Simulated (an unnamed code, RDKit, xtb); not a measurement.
# C3H11ClSi2: ranking a sample of isomers, part 2 of 2

A sample of isomers of C3H11ClSi2 is drawn. Aim: find which of them has the lowest free energy at 298.15 K, then its properties. The sample is small against all isomers, and the most stable one of this formula need not be in it.

xtb, the unnamed code and PySCF; isolated molecules. Earlier steps stand in the parts before.

## Step 9: The final energy

Each finalist gets a single point at CCSD(T)/def2-SVP + MP2/def2-TZVPP - MP2/def2-SVP.

c751c, CCSD(T)/def2-SVP:

Input file input.yaml:

```yaml
basis:
  gaussian: {orbitals: def2-SVP}
crystal:
  periodic: [false, false, false]
  atoms:
    - {symbol: C, position_ang: [2.226786, 1.672239, 1.202735]}
    - {symbol: C, position_ang: [1.364001, 1.060599, 0.091138]}
    - {symbol: C, position_ang: [-1.215417, 1.058209, 1.892919]}
    - {symbol: Cl, position_ang: [0.686991, -1.474734, 2.606108]}
    - {symbol: Si, position_ang: [-0.470365, 1.493531, 0.202636]}
    - {symbol: Si, position_ang: [-1.262630, -0.745899, 2.376080]}
    - {symbol: H, position_ang: [1.945845, 1.269773, 2.188452]}
    - {symbol: H, position_ang: [2.124646, 2.769648, 1.244297]}
    - {symbol: H, position_ang: [3.295402, 1.447137, 1.054885]}
    - {symbol: H, position_ang: [1.459594, -0.038193, 0.100442]}
    - {symbol: H, position_ang: [1.717197, 1.392730, -0.901526]}
    - {symbol: H, position_ang: [-0.657691, 2.960888, -0.019458]}
    - {symbol: H, position_ang: [-1.235881, 0.762401, -0.853064]}
    - {symbol: H, position_ang: [-2.261831, 1.416754, 1.902851]}
    - {symbol: H, position_ang: [-0.684926, 1.620452, 2.680866]}
    - {symbol: H, position_ang: [-1.955037, -0.949324, 3.677682]}
    - {symbol: H, position_ang: [-1.924323, -1.569438, 1.328352]}
magnetization: {spin_polarized: false, initial_magnetization: 0}
correlation: {method: ccsd_t, frozen_orbitals: {Cl: 5, Si: 5, H: 0, C: 1}}
```

Run with:

```bash
dft run input.yaml --threads 2 --pin off --max-ram 5220MiB --events-out events.jsonl --progress --plain --runs-dir runs
```

Standard output (excerpt; [...] marks lines left out):

```text
Warning: RAYON_NUM_THREADS=2 ignored (pool sized by the plan → 2); use --threads N
Functional definition: HF
  name "HF"
[...]
1502 factors; integrals over basis functions are off by at most 1.2e-3 eV
[...]
mean field -31484.49081345 eV, -1157.0336964399 hartree, gradient 2.5e-6 eV, S^2 0.000000; 0 other end points of the search recorded, 0 dependent functions left out
18 core orbitals not correlated: weight in the atoms' cores, before any rotation towards them, 1.000 or more for the frozen orbitals, at most 0.000 for the correlated occupied ones
reference -31484.49081345 eV, -1157.0336964399 hartree; 19, 19 occupied and 114, 114 virtual orbitals, 1502 factors
second order -20.88047360 eV of doubles, -0.00000000 eV of singles
cycle   1  -22.57716069 eV  change    -1.7e0 eV  update   9.8e-2
[...]
cycle   8  -23.28567463 eV  change   -9.9e-6 eV  update   1.9e-5
perturbative correction -0.64581816 eV, -0.0237333798 hartree
Total energy: -31508.42230624 eV, -1157.9131625787 hartree
```

Run time: 33 s. Hardware: 2 threads of Intel Xeon at 2.70GHz, shared host; peak memory 1.2 GiB.

## Step 10: c751c at MP2/def2-TZVPP

input.yaml, as its differences from that of step 9:

```diff
@@ -1,3 +1 @@
-basis:
-  gaussian: {orbitals: def2-SVP}
 crystal:
@@ -22,3 +20,7 @@
     - {symbol: H, position_ang: [-1.924323, -1.569438, 1.328352]}
-magnetization: {spin_polarized: false, initial_magnetization: 0}
-correlation: {method: ccsd_t, frozen_orbitals: {Cl: 5, Si: 5, H: 0, C: 1}}
+basis:
+  gaussian:
+    orbitals: def2-TZVPP
+correlation:
+  method: mp2
+  frozen_orbitals: {Cl: 5, Si: 5, H: 0, C: 1}
```

Run with:

```bash
dft run input.yaml --threads 2 --pin off --max-ram 5220MiB --events-out events.jsonl --progress --plain --runs-dir runs
```

Standard output:

```text
Warning: RAYON_NUM_THREADS=2 ignored (pool sized by the plan → 2); use --threads N
[... 2 set-up lines as earlier in the session ...]
  exchange = exact_x
  correlation = 0
2126 factors; integrals over basis functions are off by at most 1.2e-3 eV
mean field evaluation 1: about -31493.0719 eV, gradient 3.9e1 eV
mean field evaluation 2: about -31493.3897 eV, gradient 3.9e1 eV
mean field evaluation 4: about -31497.8334 eV, gradient 4.2e0 eV
mean field evaluation 8: about -31497.9060 eV, gradient 2.5e-1 eV
mean field -31497.90626887 eV, -1157.5267053332 hartree, gradient 3.2e-6 eV, S^2 0.000000; 0 other end points of the search recorded, 0 dependent functions left out
18 core orbitals not correlated: weight in the atoms' cores, before any rotation towards them, 1.000 or more for the frozen orbitals, at most 0.000 for the correlated occupied ones
reference -31497.90626887 eV, -1157.5267053332 hartree; 19, 19 occupied and 336, 336 virtual orbitals, 2126 factors
second order -26.48360938 eV of doubles, -0.00000000 eV of singles
Total energy: -31524.38987825 eV, -1158.4999600267 hartree
```

Run time: 22 s. Hardware: 2 threads of Intel Xeon at 2.70GHz, shared host; peak memory 1.4 GiB.

## Step 11: c459d at CCSD(T)/def2-SVP

Input file input.yaml:

```yaml
crystal:
  periodic: [false, false, false]
  atoms:
    - symbol: C
      position_ang: [0.752697, -3.119627, 0.537834]
    - symbol: C
      position_ang: [0.956971, -0.042089, 0.972208]
    - symbol: C
      position_ang: [-0.325959, 0.278654, 0.180313]
    - symbol: Cl
      position_ang: [1.342552, 1.942996, -2.017452]
    - symbol: Si
      position_ang: [0.943285, -1.741005, 1.810819]
    - symbol: Si
      position_ang: [-0.278894, 1.939179, -0.698296]
    - symbol: H
      position_ang: [0.763110, -4.108984, 1.022126]
    - symbol: H
      position_ang: [-0.196838, -3.025181, -0.012956]
    - symbol: H
      position_ang: [1.575725, -3.091183, -0.194624]
    - symbol: H
      position_ang: [-0.194245, -1.793631, 2.781928]
    - symbol: H
      position_ang: [2.215096, -1.925568, 2.575008]
    - symbol: H
      position_ang: [1.832641, 0.004225, 0.301018]
    - symbol: H
      position_ang: [1.131971, 0.726502, 1.746024]
    - symbol: H
      position_ang: [-0.522618, -0.494342, -0.583420]
    - symbol: H
      position_ang: [-1.210254, 0.279544, 0.844651]
    - symbol: H
      position_ang: [-0.075515, 3.052682, 0.268737]
    - symbol: H
      position_ang: [-1.515064, 2.179102, -1.492511]
basis:
  gaussian:
    orbitals: def2-SVP
correlation:
  method: ccsd_t
  frozen_orbitals: {Cl: 5, Si: 5, H: 0, C: 1}
```

Run with:

```bash
dft run input.yaml --threads 2 --pin off --max-ram 5220MiB --events-out events.jsonl --progress --plain --runs-dir runs
```

Standard output (excerpt; [...] marks lines left out):

```text
Warning: RAYON_NUM_THREADS=2 ignored (pool sized by the plan → 2); use --threads N
[... 2 set-up lines as earlier in the session ...]
[...]
1502 factors; integrals over basis functions are off by at most 1.2e-3 eV
[...]
mean field -31484.37359388 eV, -1157.0293887000 hartree, gradient 1.2e-6 eV, S^2 0.000000; 0 other end points of the search recorded, 0 dependent functions left out
18 core orbitals not correlated: weight in the atoms' cores, before any rotation towards them, 1.000 or more for the frozen orbitals, at most 0.000 for the correlated occupied ones
reference -31484.37359388 eV, -1157.0293887000 hartree; 19, 19 occupied and 114, 114 virtual orbitals, 1502 factors
second order -20.84320168 eV of doubles, -0.00000000 eV of singles
cycle   1  -22.54654867 eV  change    -1.7e0 eV  update   9.8e-2
[...]
cycle   8  -23.25817646 eV  change   -1.2e-5 eV  update   2.1e-5
perturbative correction -0.64266221 eV, -0.0236174008 hartree
Total energy: -31508.27443255 eV, -1157.9077283209 hartree
```

It took 38 s on 2 threads of Intel Xeon at 2.70GHz, shared host; peak memory 1.2 GiB.

## Step 12: The ranking

Energies in kcal/mol from c751c; G adds the thermal terms to the CCSD(T)/def2-SVP + MP2/def2-TZVPP - MP2/def2-SVP energy. The columns left of the relaxed level are at the tight-binding geometries.

```csv
label,SMILES,spin,GFN2-xTB,HF/STO-3G,r2SCAN-D4/def2-SVP,B3LYP-D3(BJ)/def2-SVP,HF/def2-SVP,MP2/def2-SVP,CCSD(T)/def2-SVP + MP2/def2-TZVPP - MP2/def2-SVP,G,share at equilibrium,T1
c751c,CC[SiH2]C[SiH2]Cl,singlet,0.0,0.0,0.0,0.0,0.0,0.0,0.0,0.0,98.7 %,0.009
c459d,C[SiH2]CC[SiH2]Cl,singlet,1.1,0.0,3.7,3.9,2.7,3.6,3.2,2.6,1.3 %,0.009
c496c,CC[C@@H]([SiH3])[SiH2]Cl,singlet,-4.1,12.2,10.7,10.3,11.1,9.0,10.9,10.5,< 0.1 %,0.009
c254b,CC(C)[Si@H]([SiH3])Cl,singlet,0.6,5.5,10.0,9.1,11.6,10.1,11.1,10.8,< 0.1 %,0.009
```

Lowest found: c751c, `CC[SiH2]C[SiH2]Cl`, a singlet. Bond lengths: C1–C2 1.534 Å, C2–Si5 1.888 Å, C3–Si5 1.898 Å, C3–Si6 1.868 Å, Cl4–Si6 2.094 Å, C1–H7 1.101 Å, C1–H8 1.103 Å, C1–H9 1.102 Å, C2–H10 1.103 Å, C2–H11 1.105 Å, Si5–H12 1.496 Å, Si5–H13 1.495 Å, C3–H14 1.106 Å, C3–H15 1.104 Å, Si6–H16 1.488 Å, Si6–H17 1.488 Å. Some angles: C1–C2–Si5 114.3°, C2–Si5–C3 112.4°, Si5–C3–Si6 117.5°, C3–Si6–Cl4 109.9°, C1–C2–H10 110.0°, C1–C2–H11 110.6°, Si5–C2–H10 108.2°, Si5–C2–H11 107.1°, C2–C1–H7 111.1°, C2–C1–H8 111.8°.

```xyz
17

C     2.2268    1.6722    1.2027
C     1.3640    1.0606    0.0911
C    -1.2154    1.0582    1.8929
Cl    0.6870   -1.4747    2.6061
Si   -0.4704    1.4935    0.2026
Si   -1.2626   -0.7459    2.3761
H     1.9458    1.2698    2.1885
H     2.1246    2.7696    1.2443
H     3.2954    1.4471    1.0549
H     1.4596   -0.0382    0.1004
H     1.7172    1.3927   -0.9015
H    -0.6577    2.9609   -0.0195
H    -1.2359    0.7624   -0.8531
H    -2.2618    1.4168    1.9029
H    -0.6849    1.6205    2.6809
H    -1.9550   -0.9493    3.6777
H    -1.9243   -1.5694    1.3284
```

## Step 13: Outcome

What follows sums up all 2 parts.

| quantity | value |
| --- | --- |
| lowest structure found | CC[SiH2]C[SiH2]Cl, singlet |
| next finalist | C[SiH2]CC[SiH2]Cl, singlet, 2.6 kcal/mol higher in G |
| share at equilibrium, among the finalists | 98.7 % |
| funnel | 55 starts, 55 minima at GFN2-xTB, 12 screening runs, 5 relaxed, 4 ranked |

**Reading.** The search ends on `CC[SiH2]C[SiH2]Cl`. The margin, 2.6 kcal/mol, is modest. HF/STO-3G, r2SCAN-D4/def2-SVP, B3LYP-D3(BJ)/def2-SVP, HF/def2-SVP and MP2/def2-SVP already put its bonding pattern lowest among the structures in one piece; GFN2-xTB favours the singlet CC[C@@H]([SiH3])[SiH2]Cl (c496d, not a finalist). 9 minima inside the window were never screened. Lowest found is not proven lowest: the search is finite, and each finalist counts with one conformer. Only 14 drawn patterns were tried, so whole families of isomers are missing, and the result ranks this sample alone.
